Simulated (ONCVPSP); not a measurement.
# Zinc: generating and testing an ONCV potential

Do these settings give a usable potential? It is generated, then checked for transferability, scattering, ghosts and hardness.

Method: ONCVPSP 4.0.1, BLYP, scalar-relativistic.

### Step 1. The design

Typed settings, in words:

* element: zinc (Zn, Z = 30)
* type: optimised norm-conserving Vanderbilt (ONCV)
* frozen core: [Ne]
* valence charge: 20
* reference configuration: 3s2 3p6 3d10 4s1 (charge +1)
* partial waves: 3s+4s: rc 1.25 bohr, ncon 4, nbas 8, qcut 12.1 1/bohr, 2 projectors; 3p: rc 0.65 bohr, ncon 5, nbas 9, qcut 12.1 1/bohr, 3 projectors, debl 1.1 Ha; 3d: rc 1.00 bohr, ncon 4, nbas 8, qcut 16.8 1/bohr, 2 projectors, debl 3 Ha
* local potential: polynomial inside 0.55 bohr (lpopt 5, dvloc0 0 Ha)
* core correction: Teter function, fcfact 3.25, rcfact 1.2

The outer shells as boxes (Hund's rule for the drawing; the calculation is spin-unpolarised):

```
[Ne] core
3s [↑↓]
3p [↑↓][↑↓][↑↓]
3d [↑↓][↑↓][↑↓][↑↓][↑↓]
4s [↑ ]
```

The nodes and maxima of the atom's own shells, from an earlier all-electron run, set the scale for the radii.

All-electron outer shells of the reference configuration (BLYP, scalar-relativistic, ld1.x):

| shell | level (eV) | outermost node (bohr) | outermost maximum (bohr) |
| --- | --- | --- | --- |
| 2p | -1014.05 | – | 0.15 |
| 3s | -138.68 | 0.28 | 0.59 |
| 3p | -92.96 | 0.25 | 0.59 |
| 3d | -19.73 | – | 0.56 |
| 4s | -14.13 | 0.84 | 1.99 |
| 4p | -7.90 | 0.91 | 2.55 |

### Step 2. The generation run

The input, Zn.dat:

```
# ATOM AND REFERENCE CONFIGURATION
# atsym  z   nc   nv     iexc    psfile
  Zn 30.00    3    4  -106131      upf
#
#   n    l    f
    1    0    2.00
    2    0    2.00
    2    1    6.00
    3    0    2.00
    3    1    6.00
    3    2   10.00
    4    0    1.00
#
# PSEUDOPOTENTIAL AND OPTIMIZATION
# lmax
    2
#
#   l,   rc,      ep,       ncon, nbas, qcut
    0    1.25    0.00    4    8   12.10
    1    0.65    0.00    5    9   12.10
    2    1.00    0.00    4    8   16.80
#
# LOCAL POTENTIAL
# lloc, lpopt,  rc(5),   dvloc0
    4    5    0.55    0.00
#
# VANDERBILT-KLEINMAN-BYLANDER PROJECTORs
# l, nproj, debl
    0    2    1.30
    1    3    1.10
    2    2    3.00
#
# MODEL CORE CHARGE
# icmod, fcfact, rcfact
    3    3.25    1.20
#
# LOG DERIVATIVE ANALYSIS
# epsh1, epsh2, depsh
   -7.00    5.00    0.04
#
# OUTPUT GRID
# rlmax, drl
    6.00    0.01
#
# TEST CONFIGURATIONS
# ncnf
    4
# nvcnf
#   n    l    f
    4
    3    0    2.00
    3    1    6.00
    3    2   10.00
    4    0    2.00
#
    4
    3    0    2.00
    3    1    6.00
    3    2   10.00
    4    0    0.00
#
    4
    3    0    2.00
    3    1    6.00
    3    2    9.00
    4    0    0.00
#
    4
    3    0    2.00
    3    1    5.00
    3    2   10.00
    4    0    2.00
#
```

Command:

```bash
$ oncvpsp.x < Zn.dat > Zn.out
```

What the program wrote to Zn.out (without the consistency checks and plot data):

```text
ONCVPSP  (Optimized Norm-Conservinng Vanderbilt PSeudopotential)
scalar-relativistic version 4.0.1

#   n    l    f        energy (Ha)
    1    0    2.00    -3.5052234E+02
    2    0    2.00    -4.2926762E+01
    2    1    6.00    -3.7265720E+01
    3    0    2.00    -5.0964956E+00
    3    1    6.00    -3.4160579E+00
    3    2   10.00    -7.2505909E-01
    4    0    1.00    -5.1915549E-01

Reference configufation results
  iterations    42
  all-electron total energy (Ha)   -1.79602809D+03

Begin loop to  construct optimized pseudo wave functions
and semi-local pseudopoentials for all angular momenta

Calculating optimized projector #   1

 for l=   0

    Fraction of norm inside rc  0.970089
    Optimizing pswf for qcut=  12.09 a_B^-1,  ecut=  73.12 Ha
    Residual kinetic energy error=  2.29D-08 Ha

    Energy error per electron        Cutoff
         Ha          eV             Ha
         0.01000     0.27211       26.02
         0.00100     0.02721       40.09
         0.00010     0.00272       49.70
         0.00001     0.00027       57.17

Calculating optimized projector #   2

 for l=   0

    Fraction of norm inside rc  0.063430
    Optimizing pswf for qcut=  12.09 a_B^-1,  ecut=  73.12 Ha
    Residual kinetic energy error=  3.04D-08 Ha

    Energy error per electron        Cutoff
         Ha          eV             Ha
         0.01000     0.27211       11.22
         0.00100     0.02721       35.31
         0.00010     0.00272       47.63
         0.00001     0.00027       56.90

WARNING wellstate: negative energy specified for n= 4 l=  1
WARNING scattering state with energy  0.25000000
WARNING will be used for the first projector

   Wellstate for l =  1  n =  4
     eigenvalue =   0.2500
     asymptotic potential =   0.7500
     half-point radius =  1.8024

   Wellstate for l =  1  n =  5
     eigenvalue =   1.3500
     asymptotic potential =   1.8500
     half-point radius =  2.8854

Calculating optimized projector #   1

 for l=   1

    Fraction of norm inside rc  0.464513
    Optimizing pswf for qcut=  12.12 a_B^-1,  ecut=  73.44 Ha
    Residual kinetic energy error=  4.42D-03 Ha

    Energy error per electron        Cutoff
         Ha          eV             Ha
         0.01000     0.27211       40.99
         0.00100     0.02721      168.97
         0.00010     0.00272      528.32
         0.00001     0.00027      618.20

Calculating optimized projector #   2

 for l=   1

    Fraction of norm inside rc  0.036195
    Optimizing pswf for qcut=  12.12 a_B^-1,  ecut=  73.44 Ha
    Residual kinetic energy error=  6.47D-04 Ha

    Energy error per electron        Cutoff
         Ha          eV             Ha
         0.01000     0.27211       29.23
         0.00100     0.02721       47.57
         0.00010     0.00272      465.29
         0.00001     0.00027      766.70

Calculating optimized projector #   3

 for l=   1

    Fraction of norm inside rc  0.022679
    Optimizing pswf for qcut=  12.12 a_B^-1,  ecut=  73.44 Ha
    Residual kinetic energy error=  4.41D-04 Ha

    Energy error per electron        Cutoff
         Ha          eV             Ha
         0.01000     0.27211       28.04
         0.00100     0.02721       40.63
         0.00010     0.00272      299.53
         0.00001     0.00027      715.18

   Wellstate for l =  2  n =  5
     eigenvalue =   2.2749
     asymptotic potential =   2.7749
     half-point radius =  2.8595

Calculating optimized projector #   1

 for l=   2

    Fraction of norm inside rc  0.679130
    Optimizing pswf for qcut=  16.80 a_B^-1,  ecut= 141.09 Ha
    Residual kinetic energy error=  4.84D-07 Ha

    Energy error per electron        Cutoff
         Ha          eV             Ha
         0.01000     0.27211       87.98
         0.00100     0.02721      104.86
         0.00010     0.00272      118.06
         0.00001     0.00027      128.57

Calculating optimized projector #   2

 for l=   2

    Fraction of norm inside rc  0.047236
    Optimizing pswf for qcut=  16.80 a_B^-1,  ecut= 141.09 Ha
    Residual kinetic energy error=  5.25D-07 Ha

    Energy error per electron        Cutoff
         Ha          eV             Ha
         0.01000     0.27211       77.72
         0.00100     0.02721       98.68
         0.00010     0.00272      115.01
         0.00001     0.00027      127.78

Construct Vanderbilt / Kleinmman-Bylander projectors

B matrix Hermiticity error, ll=   0
   1   2    6.2545E-04

  Orthonormal projector coefficients  2.9231E+01  3.4089E+00

B matrix Hermiticity error, ll=   1
   1   2    5.7554E-04
   1   3   -6.1582E-04
   2   3    4.5336E-05

  Orthonormal projector coefficients -6.5361E+02  2.9360E+01  1.0299E+01

B matrix Hermiticity error, ll=   2
   1   2   -3.4799E-04

  Orthonormal projector coefficients -8.3292E+00 -4.3295E+00

Model core correction analysis
  based on d2Exc/dn_idn_j

d2excae - all-electron derivatives

   -4.334359D-02   -4.024082D-02   -2.979752D-02   -2.579236D-03
   -4.024093D-02   -3.864647D-02   -2.928606D-02   -3.096369D-03
   -2.979779D-02   -2.928622D-02   -2.700064D-02   -7.698695D-03
   -2.579091D-03   -3.096029D-03   -7.696884D-03   -3.629067D-02

d2excps - pseudofunction derivatives with no core correction

   -5.052102D-02   -4.069677D-02   -3.257583D-02   -3.287668D-03
   -4.069739D-02   -3.934703D-02   -3.254844D-02   -3.137954D-03
   -3.257646D-02   -3.254858D-02   -2.901750D-02   -7.810921D-03
   -3.287501D-03   -3.137614D-03   -7.809112D-03   -3.634669D-02

rms 2nd derivative error    2.427086E-03

rmatch, rhocmatch    0.3323   96.0657

Teter function model core charge with specified parameters

d2excps - pseudofunction derivatives with core correction

   -4.154714D-02   -3.880181D-02   -3.180762D-02   -2.626018D-03
   -3.880180D-02   -3.896399D-02   -3.246696D-02   -2.992443D-03
   -3.180775D-02   -3.246711D-02   -2.906243D-02   -7.748236D-03
   -2.625870D-03   -2.992101D-03   -7.746428D-03   -3.629803D-02

rms 2nd derivative error    1.582491E-03

Pseudoatom total energy -225.454843

Diagnostic tests using Vanderbilt-Kleinman-Bylander pseudopotentials
  1 or more projectors used as specified by nproj input data

   l    rcore       rmatch      e in        delta e   norm test  slope test

   0   1.2538875   1.2919582  -5.0964956   0.0000086   1.0002595   1.0002315
   0   1.2538875   1.2919582  -0.5191555   0.0000066   1.0000416   1.0000326

   1   0.6532489   0.6730829  -3.4160579  -0.0000982   1.0002454   1.0004143
   1   0.6532489   0.6730829   0.2500000   0.0001277   1.0006659   1.0006659
   1   0.6532489   0.6730829   1.3500000   0.0001367   1.0007238   1.0007238

   2   1.0049241   1.0354358  -0.7250591  -0.0000104   1.0001556   1.0001634
   2   1.0049241   1.0354358   2.2749409   0.0000105   1.0004385   1.0004385

 Testing for bound ghosts
   n   l    E NL Schr. Eq   E Basis Diag.   E Cutoff

   1   0       -5.096487       -5.096483    168.30
   2   0       -0.519149       -0.416432    168.30

       1                      -29.348162   1168.98  WARNING - GHOST(-)
   2   1       -3.416156       -3.392992   1168.98

   3   2       -0.725069       -0.713145    340.99

 Testing for highly-localized positive-energy ghosts
       l    <radius>/rc     E Basis Diag.   E Cutoff

       0        0.858603       13.097732    168.30  WARNING - GHOST(+)

       1        0.992838      110.601330   1168.98  WARNING - GHOST(+)

Test configuration 0

   n   l     f        eae           eps        diff
   1   0  2.0000 -350.52233936
   2   0  2.0000  -42.92676164
   2   1  6.0000  -37.26571959
   3   0  2.0000   -5.09649557   -5.09648693    8.64D-06
   3   1  6.0000   -3.41605793   -3.41615612   -9.82D-05
   3   2 10.0000   -0.72505909   -0.72506946   -1.04D-05
   4   0  1.0000   -0.51915549   -0.51914885    6.64D-06

    Total energies and differences
      AE_ref= -1.79602809D+03  AE_tst= -1.79602809D+03  dif=  0.00D+00
      PS_ref= -2.25454843D+02  PS_tst= -2.25454843D+02  dif= -3.41D-13
      PSP excitation error=  3.41D-13

Test configuration 1

   n   l     f        eae           eps        diff
   1   0  2.0000 -350.16300541
   2   0  2.0000  -42.57480355
   2   1  6.0000  -36.91314317
   3   0  2.0000   -4.73895164   -4.73921273   -2.61D-04
   3   1  6.0000   -3.05808306   -3.05838555   -3.02D-04
   3   2 10.0000   -0.36944747   -0.36935706    9.04D-05
   4   0  2.0000   -0.21909750   -0.21912161   -2.41D-05

    Total energies and differences
      AE_ref= -1.79602809D+03  AE_tst= -1.79639337D+03  dif= -3.65D-01
      PS_ref= -2.25454843D+02  PS_tst= -2.25820175D+02  dif= -3.65D-01
      PSP excitation error=  5.05D-05

Test configuration 2

   n   l     f        eae           eps        diff
   1   0  2.0000 -350.94117466
   2   0  2.0000  -43.33432401
   2   1  6.0000  -37.67422377
   3   0  2.0000   -5.51079545   -5.51053320    2.62D-04
   3   1  6.0000   -3.83065140   -3.83048433    1.67D-04
   3   2 10.0000   -1.13509534   -1.13526498   -1.70D-04

    Total energies and differences
      AE_ref= -1.79602809D+03  AE_tst= -1.79534247D+03  dif=  6.86D-01
      PS_ref= -2.25454843D+02  PS_tst= -2.24769198D+02  dif=  6.86D-01
      PSP excitation error= -3.02D-05

Test configuration 3

   n   l     f        eae           eps        diff
   1   0  2.0000 -351.73095023
   2   0  2.0000  -44.14327590
   2   1  6.0000  -38.48126812
   3   0  2.0000   -6.27920958   -6.28156122   -2.35D-03
   3   1  6.0000   -4.59157039   -4.59225591   -6.86D-04
   3   2  9.0000   -1.86350328   -1.86315226    3.51D-04

    Total energies and differences
      AE_ref= -1.79602809D+03  AE_tst= -1.79385250D+03  dif=  2.18D+00
      PS_ref= -2.25454843D+02  PS_tst= -2.23279087D+02  dif=  2.18D+00
      PSP excitation error= -1.64D-04

Test configuration 4

   n   l     f        eae           eps        diff
   1   0  2.0000 -351.01100283
   2   0  2.0000  -43.29863306
   2   1  6.0000  -37.65074533
   3   0  2.0000   -5.40567679   -5.40690155   -1.22D-03
   3   1  5.0000   -3.71839025   -3.71651572    1.87D-03
   3   2 10.0000   -0.99217173   -0.99293824   -7.67D-04
   4   0  2.0000   -0.58831523   -0.58819129    1.24D-04

    Total energies and differences
      AE_ref= -1.79602809D+03  AE_tst= -1.79301825D+03  dif=  3.01D+00
      PS_ref= -2.25454843D+02  PS_tst= -2.22444567D+02  dif=  3.01D+00
      PSP excitation error= -4.35D-04
```

It took 7.6 s on 1 thread, shared host.

The projector energies used in the p channel were -3.416, 0.250, 1.350 Ha; the program set a typed value aside.

Partial waves on a coarse radial grid (AE all-electron, PS pseudo):

```csv
r (bohr),3d AE,3d PS,3p AE,3p PS
0.062,0.0411,0.0087,-0.4569,0.0359
0.125,0.1953,0.0658,-0.6713,0.1391
0.188,0.4060,0.1982,-0.4300,0.2973
0.250,0.6092,0.3957,0.0042,0.4934
0.312,0.7774,0.6256,0.4453,0.7022
0.375,0.9027,0.8450,0.8095,0.9032
0.438,0.9837,1.0100,1.0622,1.0818
0.500,1.0260,1.1005,1.2075,1.2093
0.562,1.0392,1.1244,1.2696,1.2693
0.625,1.0305,1.0998,1.2691,1.2688
0.688,1.0064,1.0498,1.2249,1.2246
0.750,0.9727,0.9939,1.1546,1.1544
0.812,0.9330,0.9405,1.0693,1.0691
0.875,0.8892,0.8906,0.9757,0.9755
0.938,0.8439,0.8438,0.8809,0.8807
1.000,0.7991,0.7990,0.7902,0.7900
1.062,0.7551,0.7549,0.7043,0.7042
1.125,0.7116,0.7115,0.6233,0.6232
1.188,0.6698,0.6697,0.5493,0.5491
1.250,0.6304,0.6303,0.4832,0.4831
1.312,0.5930,0.5929,0.4239,0.4238
1.375,0.5570,0.5569,0.3702,0.3701
1.438,0.5229,0.5228,0.3225,0.3225
1.500,0.4913,0.4912,0.2811,0.2810
1.562,0.4614,0.4614,0.2446,0.2446
1.625,0.4329,0.4329,0.2121,0.2121
```

Densities times 4π (e/bohr³); a dash where the program caps the true core:

```csv
r (bohr),pseudo valence,true core,model core
0.062,22.23,–,289.1
0.188,45.21,–,152.2
0.312,87.6,138.5,39.33
0.438,103.4,13.76,3.543
0.562,80.37,1.311,0.02559
0.688,48.29,0.1176,0.005544
0.812,27.09,0.01093,4.525e-05
0.938,15,0.0009863,0.0001002
1.062,8.49,9.38e-05,2.917e-05
1.188,4.893,8.78e-06,3.592e-07
1.312,2.952,8.643e-07,0
1.438,1.845,1e-07,0
1.562,1.211,0,0
```

### Step 3. Transferability, from the output's test configurations

Excitation and ionisation energies from 3s2 3p6 3d10 4s1, with the error of the potential.

```tsv
valence configuration	charge	ΔE all-electron (eV)	error AE − PS (meV)
3s2 3p6 3d10 4s2	0	-9.940	+1.4
3s2 3p6 3d10 4s0	+2	18.657	-0.8
3s2 3p6 3d9 4s0	+3	59.201	-4.5
3s2 3p5 3d10 4s2	+1	81.902	-12
```

### Step 4. Logarithmic derivatives

Taken from the files of the generation run. The phase is arctan(r·R′/R) of the radial function R, unwrapped, with energies in Ha. A pole is an energy at which the radial function vanishes at the test radius. The pseudo phase is shifted by a multiple of π to meet the all-electron one at the reference energy. Levels narrower than the energy grid can be missing from the poles. The last column is the largest difference on the grid between −0.5 and +0.5 Ha.

| channel | radius (bohr) | reference (Ha) | poles AE | poles PS | window around the reference with phases within 0.05 rad (Ha) | largest difference near zero (rad) |
| --- | --- | --- | --- | --- | --- | --- |
| s | 1.27 | -0.52 | -4.67 | -4.67 | the whole range | 0.000 |
| p | 0.66 | -3.42 | none | none | the whole range | 0.000 |
| d | 1.02 | -0.73 | 1.16 | 1.16 | the whole range | 0.000 |

Phases (rad) along the scan:

```csv
E (Ha),s AE,s PS,p AE,p PS
-6.96,1.110,1.110,-0.208,-0.208
-6.32,0.912,0.912,-0.376,-0.376
-5.68,-0.074,-0.074,-0.534,-0.534
-5.04,-1.386,-1.386,-0.674,-0.674
-4.40,-1.645,-1.645,-0.796,-0.796
-3.76,-1.756,-1.756,-0.901,-0.901
-3.12,-1.834,-1.834,-0.989,-0.989
-2.48,-1.907,-1.907,-1.064,-1.064
-1.84,-1.992,-1.992,-1.128,-1.128
-1.20,-2.104,-2.104,-1.183,-1.183
-0.56,-2.269,-2.269,-1.230,-1.230
0.08,-2.537,-2.537,-1.271,-1.271
0.72,-2.969,-2.969,-1.307,-1.307
1.36,-3.501,-3.502,-1.339,-1.339
2.00,-3.914,-3.916,-1.368,-1.368
2.64,-4.166,-4.168,-1.394,-1.394
3.28,-4.319,-4.322,-1.418,-1.418
3.92,-4.419,-4.422,-1.439,-1.439
4.56,-4.489,-4.492,-1.459,-1.459
```

### Step 5. Convergence and ghost test

Read off the output, the cutoffs (Ha) at which the residual kinetic energy of the hardest occupied pseudo-wave falls to 1 and 0.1 mHa per electron: 169 Ha and 528 Ha.

The program's own ghost test: GHOST(-) flagged for p at -798.6 eV; GHOST(+) flagged for s at 356.4 eV, p at 3009.6 eV.

Cutoff (Ha) at which the first wave of each channel reaches a given error (Ha per electron):

```csv
error,s,p,d
1.0e-02,26.0,41.0,88.0
3.2e-03,34.0,80.8,96.9
1.0e-03,40.1,169.0,104.9
3.2e-04,45.2,433.4,111.9
1.0e-04,49.7,528.3,118.1
3.2e-05,53.6,580.0,123.5
1.0e-05,57.2,618.2,128.6
```

### Step 6. What came out

| quantity | value |
| --- | --- |
| cutoffs for 1 and 0.1 mHa per electron, occupied waves | 169 Ha and 528 Ha |
| bound ghosts | p at -798.60 eV |
| GHOST(+) flags | s at 356 eV, p at 3010 eV |
| largest test error (AE − PS) | -12 meV, for 3s2 3p5 3d10 4s2 |
| largest phase difference near zero energy, channels read | 0.000 rad |
| rms error of d²Exc/dn², without and with the model core | 2.43 and 1.58 mHa |
| projector energies reset by the program | p: -3.416, 0.250, 1.350 Ha |

**Reading.** It has a bound ghost (p), a state that the atom doesn't have, and that rules the file out. By total energies transferability is good: the largest error is 12 meV on 81.9 eV, for 3s2 3p5 3d10 4s2. Atomic tests can pass in spite of a ghost, since they solve only for the levels asked. By its cutoff, 169 Ha for the looser tolerance, it is very hard. The tighter tolerance needs 528 Ha, and converged work needs a cutoff nearer that. At the looser tolerance the 3p wave is the slowest; 3d needs 105 Ha. Near zero energy the phases of the channels with partial waves agree within 0.001 rad. The program also flags highly localised states, GHOST(+) (s, p). All of this concerns the isolated atom, not yet a solid.
